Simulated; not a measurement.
# LaIr2: a trial structure relaxed

Aim: relax a trial structure of LaIr2 and see where it ends.

Computed with an electronic-structure code (DFT PBE, scalar-relativistic, plane waves, PAW, unless a step's input says otherwise).

1 further run of the same task is left out (it didn't finish).

## Step 1: The structure to begin with

The structure is hexagonal, space group P6/mmm (No. 191). The conventional cell has a = 3.722 Å, b = 3.722 Å, c = 4.314 Å, α = 90.00°, β = 90.00°, γ = 120.00°. Around La (site symmetry 6/mmm) lie 12 Ir at 3.04 Å. Ir (site symmetry -6m2) has 3 Ir at 2.15 Å as nearest neighbours.

As a file:

```
CELL_PARAMETERS angstrom
3.72246 0.00000 0.00000
-1.86123 3.22375 0.00000
0.00000 0.00000 4.31390
ATOMIC_POSITIONS crystal
La 0.00000 0.00000 0.00000
Ir 0.33333 0.66667 0.50000
Ir 0.66667 0.33333 0.50000
```

Recipe of the guess: species swapped into a database cell of ErB2 (P6/mmm, No. 191), with La on the Er sites and Ir on the B sites. Lengths come from tabulated atomic sizes and are only a guess.

## Step 2: Probe: one point on a coarse mesh

input.yaml

```yaml
crystal:
  lattice:
    - [3.72246244, 0.0, 0.0]
    - [-1.86123122, 3.22374704, 0.0]
    - [0.0, 0.0, 4.31389798]
  atoms:
    - { symbol: La, position: [0.0, 0.0, 0.0] }
    - { symbol: Ir, position: [0.33333333, 0.66666667, 0.5] }
    - { symbol: Ir, position: [0.66666667, 0.33333333, 0.5] }
basis:
  ecutwfc: 420
kpoints:
  mp_grid: { grid: [6, 6, 4] }
hamiltonian:
  xc: pbe
scf:
  occupations: { method: gaussian, width: 0.1 }
  lower_state_search: "off"
output:
  forces: true
  stress: true
  eigenvalues: true
```

Launch:

```sh
$ dft run input.yaml --threads 1 --pin off --max-ram 2048MiB --backend cpu --events-out ev --progress --plain --runs-dir out
```

Output, shortened:

```text
[...]
SCF converged after 7 iterations
Free energy (F): -30116.893047 eV
[...]
E sigma→0 (E₀):  -30116.882602 eV
Entropy (-TS):   -0.020889 eV (-6.963 meV/atom)
Fermi energy:    22.351073 eV
[...]
--- Forces (eV/Å), atoms counted from 1 ---
  atom   1  La     0.00000000    -0.00000000     0.00000000
  atom   2  Ir     0.00000000    -0.00000000     0.00000000
  atom   3  Ir     0.00000000     0.00000000     0.00000000
[...]
--- Stress (GPa, compression-positive) ---
      132.011528       0.000000       0.000000
        0.000000     132.011528       0.000000
        0.000000       0.000000      38.533348
  P = ⅓ Tr σ = 100.8521 GPa (1008.521 kbar)
--- Band table (eV; the first three rows and the last of 21) ---
  k-point 0: bands = ["-70.6819", "-70.0840", "-28.8067", "-28.8067", "-27.5181", "-26.8513", "-26.4871", "-26.4871", "-9.4284", "6.5911", "7.1825", "7.1825", "13.2959", "16.1351", "16.5935", "16.5935", "18.2659", "18.2659", "18.6506", "18.6506", "20.5296", "20.5296", "20.7095", [...]
[...]
```

Run time: 2 s. Hardware: 1 thread of Arm Neoverse V1, shared host; peak memory 0.32 GiB.

From the probe: pressure 100.9 GPa, largest force 0.00 eV/Å, gap on this mesh none (metal). A cheap, loose relaxation comes first.

## Step 3: Coarse relaxation

input.yaml: that of step 2 with these lines changed.

```diff
@@ -22 +22,6 @@
   eigenvalues: true
+relax:
+  adjacent_minimum: "off"
+  f_tol: 0.04
+  max_steps: 70
+  cell: { stress_tol: 0.4 }
```

Launch:

```sh
$ dft run input.yaml --threads 1 --pin off --max-ram 2048MiB --backend cpu --events-out ev --progress --plain --runs-dir out
```

Output:

```text
Warning: RAYON_NUM_THREADS=1 ignored (pool sized by the plan → 1); use --threads N
Engine: dft, aarch64-unknown-linux-gnu
Pseudopotentials: kind: paw
Pseudopotential: La, paw, valence charge 11, recommended cutoff 420 eV (normal), La.paw
Pseudopotential: Ir, paw, valence charge 17, recommended cutoff 420 eV (normal), Ir.paw
Functional definition: PBE
  parameter kappa = 0.804
  parameter beta = 0.06672455060314922
  exchange = pbe_x(kappa = kappa, mu = beta*pi^2/3)
  correlation = pbe_c(beta = beta)
Crystal: 3 atoms, lattice volume = 51.768 Å³
Basis set: ecut = 420 eV, 1011 PW (Γ), exchange–correlation on 50×50×60 points (8 copies of the dense FFT grid, shifted against one another)
Bands: 27, of which v1, the nominal top of the filled ones, is band 23 counted from 1 (22 counted from 0)
Symmetry: 24 space group operations
Space group: P6/mmm (ITA 191), of the structure as read, at distance tolerance 3.7e-5 Å
k-points: 21 of 144
Non-local potential: La, projectors of the file, l = 0: 3, l = 1: 2, l = 2: 2, l = 3: 3
Non-local potential: Ir, projectors of the file, l = 0: 3, l = 1: 2, l = 2: 2, l = 3: 1
PAW form: soft (Blöchl's): semilocal exchange-correlation on the pseudo side does not see the compensation charge
PAW one-centre angular grid: La, 590 points (default); XC on 64 Gauss nodes
PAW one-centre angular grid: Ir, 590 points (default); XC on 64 Gauss nodes
Initial density: superposition of atomic densities (neutral atoms: chi_scale 0, normalization atom), corrected by the library's trained network
Initial wavefunctions: pseudopotential atomic-orbital guess
Functional: x = pbe(κ = 0.804, μ = 0.2195149727645171), c = pbe(β = 0.06672455060314922)
SCF iter   1: F=—  HF=-30116.915998 eV  |F-HF|=—  |Δ(HF+E_count)|=         —  Δρ=1.01e-2  dr2=5.02e-2  ethr=1.77e-3  ⟨swp⟩=4.0  Hψ=2180  notcnv=0
preconditioner: auto → Kerker (q_TF=auto, 2.665 Å⁻¹)  [metal: Δε(μ)=0.027 eV  Ē_g=8.811 eV  σ=0.100 eV  W_gap=0.15  n_scr=20 (ndim 8)  ℏωp=26.8 eV  f_vac=0.000  D(μ)=3.44/eV (n_scr^D=28)]
SCF iter   2: F=—  HF=-30116.901486 eV  |F-HF|=—  |Δ(HF+E_count)|=   1.45e-2  Δρ=6.19e-3  dr2=2.06e-2  ethr=1.12e-4  ⟨swp⟩=2.0  Hψ=1149  notcnv=0  defer=6
SCF iter   3: F=—  HF=-30116.893261 eV  |F-HF|=—  |Δ(HF+E_count)|=   8.23e-3  Δρ=1.43e-3  dr2=1.06e-3  ethr=4.57e-5  ⟨swp⟩=2.1  Hψ=942  notcnv=0  defer=6
SCF iter   4: F=—  HF=-30116.893100 eV  |F-HF|=—  |Δ(HF+E_count)|=   1.61e-4  Δρ=5.58e-4  dr2=2.16e-4  ethr=2.36e-6  ⟨swp⟩=2.0  Hψ=956  notcnv=0  defer=6
SCF iter   5: F=—  HF=-30116.893062 eV  |F-HF|=—  |Δ(HF+E_count)|=   3.75e-5  Δρ=2.21e-4  dr2=4.02e-5  ethr=4.79e-7  ⟨swp⟩=2.0  Hψ=730  notcnv=0  defer=6
SCF iter   6: F=—  HF=-30116.893048 eV  |F-HF|=—  |Δ(HF+E_count)|=   1.47e-5  Δρ=7.10e-5  dr2=3.60e-6  ethr=8.94e-8  ⟨swp⟩=2.1  Hψ=830  notcnv=0  defer=6
SCF iter   7: F=-30116.893047 eV  HF=-30116.893047 eV  |F-HF|=2.57e-8  |Δ(HF+E_count)|=   8.82e-7  Δρ=8.64e-6  dr2=6.00e-8  ethr=2.22e-10  ⟨swp⟩=6.6  Hψ=2880  notcnv=0
SCF 1 converged in 7 iterations: F = -30116.893047 eV  dr2 = 6.00e-8
relax step   1: F+E_penalty+E_count = -30116.89304660 eV  Δ(F+E_penalty+E_count) = +0.000e0 eV  max|allowed force component| = 2.621e-17 eV/Å  Δτ_max = 0.0000 Å  P = +100.852 GPa  Ω = 51.768 Å³  (7 SCF iters, dr2 threshold 1.00e-7 eV, accepted)
Crystal: 3 atoms, lattice volume = 57.826 Å³
Basis set: ecut = 420 eV, 1143 PW (Γ), exchange–correlation on 50×50×60 points (8 copies of the dense FFT grid, shifted against one another)
Initial density: handed on by an earlier stage of this run
Initial wavefunctions: those handed on with the density
iter 1 solved again at ethr=7.37e-4 eV; its pass at ethr=3.10e-3 eV (dr2=3.32e-1 eV) is discarded
SCF iter   1: F=—  HF=-30120.211143 eV  |F-HF|=—  |Δ(HF+E_count)|=         —  Δρ=1.51e-2  dr2=3.32e-1  ethr=7.37e-4  ⟨swp⟩=1.3  Hψ=3945  notcnv=0
preconditioner: auto → Kerker (q_TF=auto, 2.617 Å⁻¹)  [metal: Δε(μ)=0.022 eV  Ē_g=8.367 eV  σ=0.100 eV  W_gap=0.12  n_scr=20 (ndim 8)  ℏωp=25.4 eV  f_vac=0.000  D(μ)=2.31/eV (n_scr^D=20)]
SCF iter   2: F=—  HF=-30120.164511 eV  |F-HF|=—  |Δ(HF+E_count)|=   4.66e-2  Δρ=5.13e-3  dr2=2.03e-2  ethr=7.37e-4  ⟨swp⟩=3.0  Hψ=887  notcnv=0
SCF iter   3: F=—  HF=-30120.161776 eV  |F-HF|=—  |Δ(HF+E_count)|=   2.73e-3  Δρ=2.69e-3  dr2=6.12e-3  ethr=4.52e-5  ⟨swp⟩=2.1  Hψ=748  notcnv=0
SCF iter   4: F=—  HF=-30120.160227 eV  |F-HF|=—  |Δ(HF+E_count)|=   1.55e-3  Δρ=5.17e-4  dr2=3.54e-4  ethr=1.36e-5  ⟨swp⟩=2.0  Hψ=980  notcnv=0
SCF iter   5: F=—  HF=-30120.160165 eV  |F-HF|=—  |Δ(HF+E_count)|=   6.22e-5  Δρ=1.35e-4  dr2=1.77e-5  ethr=7.87e-7  ⟨swp⟩=2.3  Hψ=994  notcnv=0
SCF iter   6: F=—  HF=-30120.160139 eV  |F-HF|=—  |Δ(HF+E_count)|=   2.60e-5  Δρ=4.31e-5  dr2=1.53e-6  ethr=3.94e-8  ⟨swp⟩=2.0  Hψ=959  notcnv=0
SCF iter   7: F=-30120.160139 eV  HF=-30120.160139 eV  |F-HF|=2.49e-8  |Δ(HF+E_count)|=   1.71e-7  Δρ=9.09e-6  dr2=7.13e-8  ethr=6.67e-10  ⟨swp⟩=8.0  Hψ=3001  notcnv=0
SCF 2 converged in 7 iterations: F = -30120.160139 eV  dr2 = 7.13e-8
relax step   2: F+E_penalty+E_count = -30120.16013866 eV  Δ(F+E_penalty+E_count) = -3.267e0 eV  max|allowed force component| = 8.404e-17 eV/Å  Δτ_max = 0.0000 Å  P = +49.544 GPa  Ω = 57.826 Å³  energy of the carried Pulay correction = -2.260e-3 eV  (7 SCF iters, dr2 threshold 3.00e-7 eV, accepted)
Crystal: 3 atoms, lattice volume = 63.354 Å³
Basis set: ecut = 420 eV, 1215 PW (Γ), exchange–correlation on 50×50×60 points (8 copies of the dense FFT grid, shifted against one another)
iter 1 solved again at ethr=6.65e-4 eV; its pass at ethr=3.10e-3 eV (dr2=2.99e-1 eV) is discarded
SCF iter   1: F=—  HF=-30121.771726 eV  |F-HF|=—  |Δ(HF+E_count)|=         —  Δρ=1.41e-2  dr2=3.00e-1  ethr=6.65e-4  ⟨swp⟩=1.2  Hψ=4097  notcnv=0
preconditioner: auto → Kerker (q_TF=auto, 2.577 Å⁻¹)  [metal: Δε(μ)=0.028 eV  Ē_g=7.888 eV  σ=0.100 eV  W_gap=0.16  n_scr=20 (ndim 8)  ℏωp=24.2 eV  f_vac=0.000  D(μ)=2.84/eV (n_scr^D=20)]
SCF iter   2: F=—  HF=-30121.725170 eV  |F-HF|=—  |Δ(HF+E_count)|=   4.66e-2  Δρ=4.69e-3  dr2=2.28e-2  ethr=6.65e-4  ⟨swp⟩=3.0  Hψ=1014  notcnv=0
SCF iter   3: F=—  HF=-30121.721700 eV  |F-HF|=—  |Δ(HF+E_count)|=   3.47e-3  Δρ=2.47e-3  dr2=6.58e-3  ethr=5.07e-5  ⟨swp⟩=1.7  Hψ=664  notcnv=0
SCF iter   4: F=—  HF=-30121.720036 eV  |F-HF|=—  |Δ(HF+E_count)|=   1.66e-3  Δρ=4.64e-4  dr2=2.34e-4  ethr=1.46e-5  ⟨swp⟩=2.1  Hψ=968  notcnv=0
SCF iter   5: F=—  HF=-30121.720070 eV  |F-HF|=—  |Δ(HF+E_count)|=   3.34e-5  Δρ=1.28e-4  dr2=1.64e-5  ethr=5.20e-7  ⟨swp⟩=2.0  Hψ=1000  notcnv=0
SCF iter   6: F=—  HF=-30121.720068 eV  |F-HF|=—  |Δ(HF+E_count)|=   1.43e-6  Δρ=4.11e-5  dr2=1.64e-6  ethr=3.65e-8  ⟨swp⟩=2.0  Hψ=964  notcnv=0
SCF iter   7: F=-30121.720068 eV  HF=-30121.720068 eV  |F-HF|=5.75e-9  |Δ(HF+E_count)|=   1.09e-7  Δρ=9.53e-6  dr2=7.97e-8  ethr=6.67e-10  ⟨swp⟩=7.9  Hψ=3075  notcnv=0
SCF 3 converged in 7 iterations: F = -30121.720068 eV  dr2 = 7.97e-8
relax step   3: F+E_penalty+E_count = -30121.72006814 eV  Δ(F+E_penalty+E_count) = -1.560e0 eV  max|allowed force component| = 5.089e-17 eV/Å  Δτ_max = 0.0000 Å  P = +19.649 GPa  Ω = 63.354 Å³  energy of the carried Pulay correction = -4.135e-3 eV  (7 SCF iters, dr2 threshold 3.00e-7 eV, accepted)
[... 12 lines left out ...]
relax step   4: F+E_penalty+E_count = -30122.21687461 eV  Δ(F+E_penalty+E_count) = -4.968e-1 eV  max|allowed force component| = 9.252e-17 eV/Å  Δτ_max = 0.0000 Å  P = +3.331 GPa  Ω = 66.506 Å³  energy of the carried Pulay correction = -5.178e-3 eV  (6 SCF iters, dr2 threshold 3.00e-7 eV, accepted)
[... 11 lines left out ...]
relax step   5: F+E_penalty+E_count = -30122.23047190 eV  Δ(F+E_penalty+E_count) = -1.360e-2 eV  max|allowed force component| = 6.168e-17 eV/Å  Δτ_max = 0.0000 Å  P = +0.616 GPa  Ω = 67.701 Å³  energy of the carried Pulay correction = -5.530e-3 eV  (6 SCF iters, dr2 threshold 3.00e-7 eV, accepted)
[... 11 lines left out ...]
relax step   6: F+E_penalty+E_count = -30122.23097025 eV  Δ(F+E_penalty+E_count) = -4.984e-4 eV  max|allowed force component| = 1.727e-16 eV/Å  Δτ_max = 0.0000 Å  P = -0.015 GPa  Ω = 68.020 Å³  energy of the carried Pulay correction = -5.622e-3 eV  (6 SCF iters, dr2 threshold 3.00e-7 eV, accepted)
[... 11 lines left out ...]
relax step   7: F+E_penalty+E_count = -30122.29253511 eV  Δ(F+E_penalty+E_count) = -6.156e-2 eV  max|allowed force component| = 1.850e-16 eV/Å  Δτ_max = 0.0000 Å  P = +1.726 GPa  Ω = 68.020 Å³  stress off target by 2.38e0 GPa  SCF on the basis re-selected at this cell (its energy is not comparable with the rows above)  (6 SCF iters)
[... 12 lines left out ...]
relax step   8: F+E_penalty+E_count = -30122.29778558 eV  Δ(F+E_penalty+E_count) = -5.250e-3 eV  max|allowed force component| = 1.542e-16 eV/Å  Δτ_max = 0.0000 Å  P = +0.164 GPa  Ω = 68.559 Å³  energy of the carried Pulay correction = -1.567e-4 eV  (6 SCF iters, dr2 threshold 3.00e-7 eV, accepted)
iter 1 solved again at ethr=2.37e-7 eV; its pass at ethr=3.10e-3 eV (dr2=1.07e-4 eV) is discarded
SCF iter   1: F=—  HF=-30122.297902 eV  |F-HF|=—  |Δ(HF+E_count)|=         —  Δρ=7.18e-5  dr2=1.36e-7  ethr=2.37e-7  ⟨swp⟩=3.9  Hψ=3775  notcnv=0
preconditioner: auto → Kerker (q_TF=auto, 2.543 Å⁻¹)  [metal: Δε(μ)=0.037 eV  Ē_g=7.353 eV  σ=0.100 eV  W_gap=0.20  n_scr=20 (ndim 8)  ℏωp=23.3 eV  f_vac=0.000  D(μ)=3.65/eV (n_scr^D=28)]
SCF iter   2: F=—  HF=-30122.297924 eV  |F-HF|=—  |Δ(HF+E_count)|=   2.20e-5  Δρ=3.64e-5  dr2=3.38e-8  ethr=3.01e-10  ⟨swp⟩=2.6  Hψ=1037  notcnv=0
iter 3 did not close the SCF: its close was put off for the readings that it lacked (scf_convergence_deferred on its scf_iter line)
SCF iter   3: F=-30122.297929 eV  HF=-30122.297929 eV  |F-HF|=8.92e-9  |Δ(HF+E_count)|=   5.33e-6  Δρ=1.83e-6  dr2=1.34e-9  ethr=7.51e-11  ⟨swp⟩=2.5  Hψ=1021  notcnv=0
iter 4 did not close the SCF: its close was put off for the readings that it lacked (scf_convergence_deferred on its scf_iter line)
SCF iter   4: F=-30122.297929 eV  HF=-30122.297929 eV  |F-HF|=1.31e-10  |Δ(HF+E_count)|=   9.59e-9  Δρ=4.26e-7  dr2=3.24e-10  ethr=2.97e-12  ⟨swp⟩=2.3  Hψ=871  notcnv=0
iter 5 did not close the SCF: its close was put off for the readings that it lacked (scf_convergence_deferred on its scf_iter line)
SCF iter   5: F=-30122.297929 eV  HF=-30122.297929 eV  |F-HF|=3.64e-12  |Δ(HF+E_count)|=  2.18e-11  Δρ=1.45e-7  dr2=1.98e-11  ethr=1.00e-12  ⟨swp⟩=2.1  Hψ=756  notcnv=0
SCF iter   6: F=-30122.297929 eV  HF=-30122.297929 eV  |F-HF|=3.64e-12  |Δ(HF+E_count)|=  1.82e-11  Δρ=3.06e-8  dr2=7.83e-13  ethr=1.00e-12  ⟨swp⟩=2.9  Hψ=1633  notcnv=0
SCF 9 converged in 6 iterations: F = -30122.297929 eV  dr2 = 7.83e-13
relax step   9: F+E_penalty+E_count = -30122.29792891 eV  Δ(F+E_penalty+E_count) = -1.433e-4 eV  max|allowed force component| = 1.665e-16 eV/Å  Δτ_max = 0.0000 Å  P = +0.157 GPa  Ω = 68.559 Å³  stress off target by 1.81e-1 GPa  SCF on the basis re-selected at this cell (its energy is not comparable with the rows above)  (6 SCF iters)
basis re-selected at this cell: Δ(F+E_penalty+E_count) = -1.433e-4 eV, ΔP = -0.007 GPa vs the last step (what re-selecting the basis moved, of the pressure what is left beyond the Pulay correction that the steps carried, after the strain that the cell walked since its last selection, with what the two solves' SCF thresholds leave and, on support functions, any second-order correction that the steps lacked; it is no measure of the basis error at this ecutwfc). This SCF's stress stands 1.81e-1 GPa from its target on what of the cell is left free (relax.cell.stress_tol is 4.00e-1 GPa) and its largest allowed force component is 1.67e-16 eV/Å (relax.f_tol is 4.00e-2 eV/Å): within both
SCF converged after 6 iterations
Free energy (F): -30122.297929 eV
Harris-Foulkes:  -30122.297929 eV  (|F-HF|=3.64e-12)
Internal energy: -30122.279664 eV  (E = F + TS)
E sigma→0 (E₀):  -30122.288797 eV
Entropy (-TS):   -0.018265 eV (-6.088 meV/atom)
Fermi energy:    15.707093 eV
--- Per-component energies (eV) ---
  E_band       = -458.778356
  E_kinetic    = 1433.691026
  E_local      = -4074.198107  (includes V_loc(G=0)·N_el)
  E_nonlocal   = 245.338221
  E_hartree    = 1605.453388
  E_xc         = -673.196048
  E_vxc        = -744.824246  (∫ρ·V_xc dr)
  E_paw        = -23864.712386  (= ΣΔE_a)
  E_vpaw       = -529.692138  (= ΣTr[D̂ρ^β])
  E_aug_tail   = 0.000127  (compensation charges beyond the density's cutoff)
  E_ewald      = -4794.655885
  E_smearing   = -0.018265  (= −TS)
  E_closure    = -0.000000  (closes the sum)
  Σ components = -30122.297929   (vs F -30122.297929, Δ=0.00e0)
--- Forces (eV/Å), atoms counted from 1 ---
  atom   1  La     0.00000000     0.00000000     0.00000000
  atom   2  Ir     0.00000000    -0.00000000     0.00000000
  atom   3  Ir    -0.00000000     0.00000000     0.00000000
  max |Σ_I F_I| component: 9.25e-18 eV/Å
--- Stress (GPa, compression-positive) ---
        0.181130       0.000000       0.000000
        0.000000       0.181130       0.000000
        0.000000       0.000000       0.108385
  P = ⅓ Tr σ = 0.1569 GPa (1.569 kbar)
--- Band table (eV; the first three rows and the last of 21) ---
  k-point 0: bands = ["-76.0347", "-75.9308", "-33.3018", "-33.3018", "-32.7514", "-32.6562", "-32.6562", "-32.5960", "-16.3489", "0.0052", "0.0052", "0.0522", "8.7955", "11.5771", "12.5524", "12.5524", "13.0483", "13.0483", "13.2006", "13.2006", "14.4833", "14.6688", "14.6688", "17.3084", "17.3084", "17.9951", "18.1427"]
  k-point 1: bands = ["-76.0347", "-75.9308", "-33.3018", "-33.3018", "-32.7524", "-32.6562", "-32.6562", "-32.5966", "-16.3378", "-0.1611", "0.0160", "0.0160", "9.4423", "12.0781", "12.2274", "12.2274", "12.7979", "12.7979", "13.1218", "13.1218", "14.9180", "15.1001", "15.1001", "16.5333", "17.8816", "17.8816", "18.3009"]
  k-point 2: bands = ["-76.0347", "-75.9307", "-33.3017", "-33.3017", "-32.7534", "-32.6561", "-32.6561", "-32.5971", "-16.3266", "-0.3589", "0.0269", "0.0269", "10.1417", "11.9823", "11.9823", "12.5100", "12.5100", "13.1528", "13.1528", "13.7389", "13.7763", "15.4154", "15.4154", "15.5026", "17.9546", "18.1682", "18.1682"]
  k-point 20: bands = ["-75.9828", "-75.9828", "-33.3762", "-32.9824", "-32.9824", "-32.6753", "-32.6753", "-32.5773", "-16.3044", "-0.2077", "-0.2077", "-0.1993", "10.8916", "11.4234", "11.4234", "11.7031", "13.6008", "13.6008", "13.8243", "13.8243", "15.0202", "15.0202", "16.0648", "16.8008", "16.8008", "17.8993", "17.9013"]
--- Relaxed structure (7 steps of the walk, 7 accepted, 2 SCFs on fresh bases) ---
  F+E_penalty+E_count = -30122.29792891 eV   max|allowed force component| = 1.665e-16 eV/Å   (the final SCF, on the basis selected at the relaxed cell)
  cell:  # Å, volume = 68.5594 Å³
    - [4.313619440669796, 0.0, 0.0]
    - [-2.156809720334898, 3.7357040178784646, 0.0]
    - [0.0, 0.0, 4.254539694748471]
  atoms:
    - { symbol: La, position: [-6.241364147021492e-35, -1.991398954059179e-35, 0.0] }
    - { symbol: Ir, position: [0.33333333333333326, 0.6666666666666665, 0.49999999999999994] }
    - { symbol: Ir, position: [0.6666666666666666, 0.33333333333333326, 0.49999999999999994] }
```

It took 21 s on 1 thread of Arm Neoverse V1, shared host; peak memory 0.36 GiB.

The steps of the relaxation:

| step | energy from step 1 (eV/cell) | largest force component (eV/Å) | pressure (GPa) | volume (Å³) |
| --- | --- | --- | --- | --- |
| 1 | 0.0000 | 0.0000 | 100.85 | 51.77 |
| 2 | -3.2671 | 0.0000 | 49.54 | 57.83 |
| 3 | -4.8270 | 0.0000 | 19.65 | 63.35 |
| 4 | -5.3238 | 0.0000 | 3.33 | 66.51 |
| 5 | -5.3374 | 0.0000 | 0.62 | 67.70 |
| 6 | -5.3379 | 0.0000 | -0.02 | 68.02 |
| 7 | -5.3995 | 0.0000 | 1.73 | 68.02 |
| 8 | -5.4047 | 0.0000 | 0.16 | 68.56 |
| 9 | -5.4049 | 0.0000 | 0.16 | 68.56 |

Step 1 is the start. Steps 7, 9 each repeat the geometry before them on a plane-wave basis chosen anew, so the energy can jump there without any move.

|  | before | after | change |
| --- | --- | --- | --- |
| a (Å) | 3.722 | 4.314 | +15.9 % |
| b (Å) | 3.722 | 4.314 | +15.9 % |
| c (Å) | 4.314 | 4.255 | -1.4 % |
| volume (Å³/atom) | 17.26 | 22.85 | +32.4 % |
| shortest distance (Å) | 2.149 | 2.490 | +15.9 % |
| space group (0.01 Å) | P6/mmm | P6/mmm | same |

Forces and stress were held to the start's 24 operations: a distortion of lower symmetry was not tested.

## Step 4: Spin check on a coarse mesh

input.yaml

```yaml
crystal:
  lattice:
    - [4.3136194407, 0.0, 0.0]
    - [-2.1568097203, 3.7357040179, 0.0]
    - [0.0, 0.0, 4.2545396947]
  atoms:
    - { symbol: La, position: [0.0, 0.0, 0.0] }
    - { symbol: Ir, position: [0.3333333333, 0.6666666667, 0.5], spin: 1.0 }
    - { symbol: Ir, position: [0.6666666667, 0.3333333333, 0.5], spin: 1.0 }
basis:
  ecutwfc: 420
kpoints:
  mp_grid: { grid: [6, 6, 4] }
hamiltonian:
  xc: pbe
scf:
  occupations: { method: gaussian, width: 0.1 }
  lower_state_search: "off"
output:
  forces: true
  stress: true
  eigenvalues: true
  populations: true
magnetization:
  spin_polarized: true
```

Launch:

```sh
$ dft run input.yaml --threads 1 --pin off --max-ram 2048MiB --backend cpu --events-out ev --progress --plain --runs-dir out
```

Output, shortened:

```text
[...]
SCF converged after 16 iterations
Magnetization: -0.0000 μB (22.5000 up, 22.5000 down)
Absolute magnetization: 0.0000 μB (∫|ρ↑−ρ↓|, with the PAW one-centre terms)
Spin contamination: 0.0000 ħ² per cell (⟨S²⟩ above its minimum at these occupations)
Per-site moments (μB) at R_I (Å): [(2.820686253826841e-7, 1.3510690882181298), (-4.9356863676833746e-6, 1.0273186049231355), (-4.9356863676833746e-6, 1.0273186049231355)]
Free energy (F): -30122.297929 eV
[...]
E sigma→0 (E₀):  -30122.288797 eV
Entropy (-TS):   -0.018265 eV (-6.088 meV/atom)
Fermi energy:    15.707092 eV
[...]
--- Forces (eV/Å), atoms counted from 1 ---
  atom   1  La     0.00000000     0.00000000     0.00000000
  atom   2  Ir    -0.00000000     0.00000000     0.00000000
  atom   3  Ir     0.00000000    -0.00000000     0.00000000
[...]
--- Stress (GPa, compression-positive) ---
        0.181134      -0.000000       0.000000
       -0.000000       0.181134       0.000000
        0.000000       0.000000       0.108388
  P = ⅓ Tr σ = 0.1569 GPa (1.569 kbar)
--- Band table (eV; the first three rows and the last of 42) ---
[...]
--- Löwdin populations: 3 sites ---
  site symbol       q [e]    m [muB]
     0     La     10.9856     0.0000
     1     Ir     16.8819    -0.0000
     2     Ir     16.8819    -0.0000
  spilling = 0.005569 (of n_electrons = 45.000000)
```

Wall time 9.6 s (1 thread of Arm Neoverse V1, shared host); peak memory 0.36 GiB.

By site:

| atom | Löwdin electrons |
| --- | --- |
| La1 | 10.99 |
| Ir2 | 16.88 |
| Ir3 | 16.88 |

The Löwdin counts miss 0.25 of the 45 electrons, which the atomic orbitals do not span, so they are no charges.

The same cell is solved with trial moments on Ir. The largest site moment that stays is 0.00 μB and the cell's total 0.00 μB. The workflow keeps spin only above 0.25 μB on a site, so the next run goes without spin.

(Continued in part 2 of 2.)
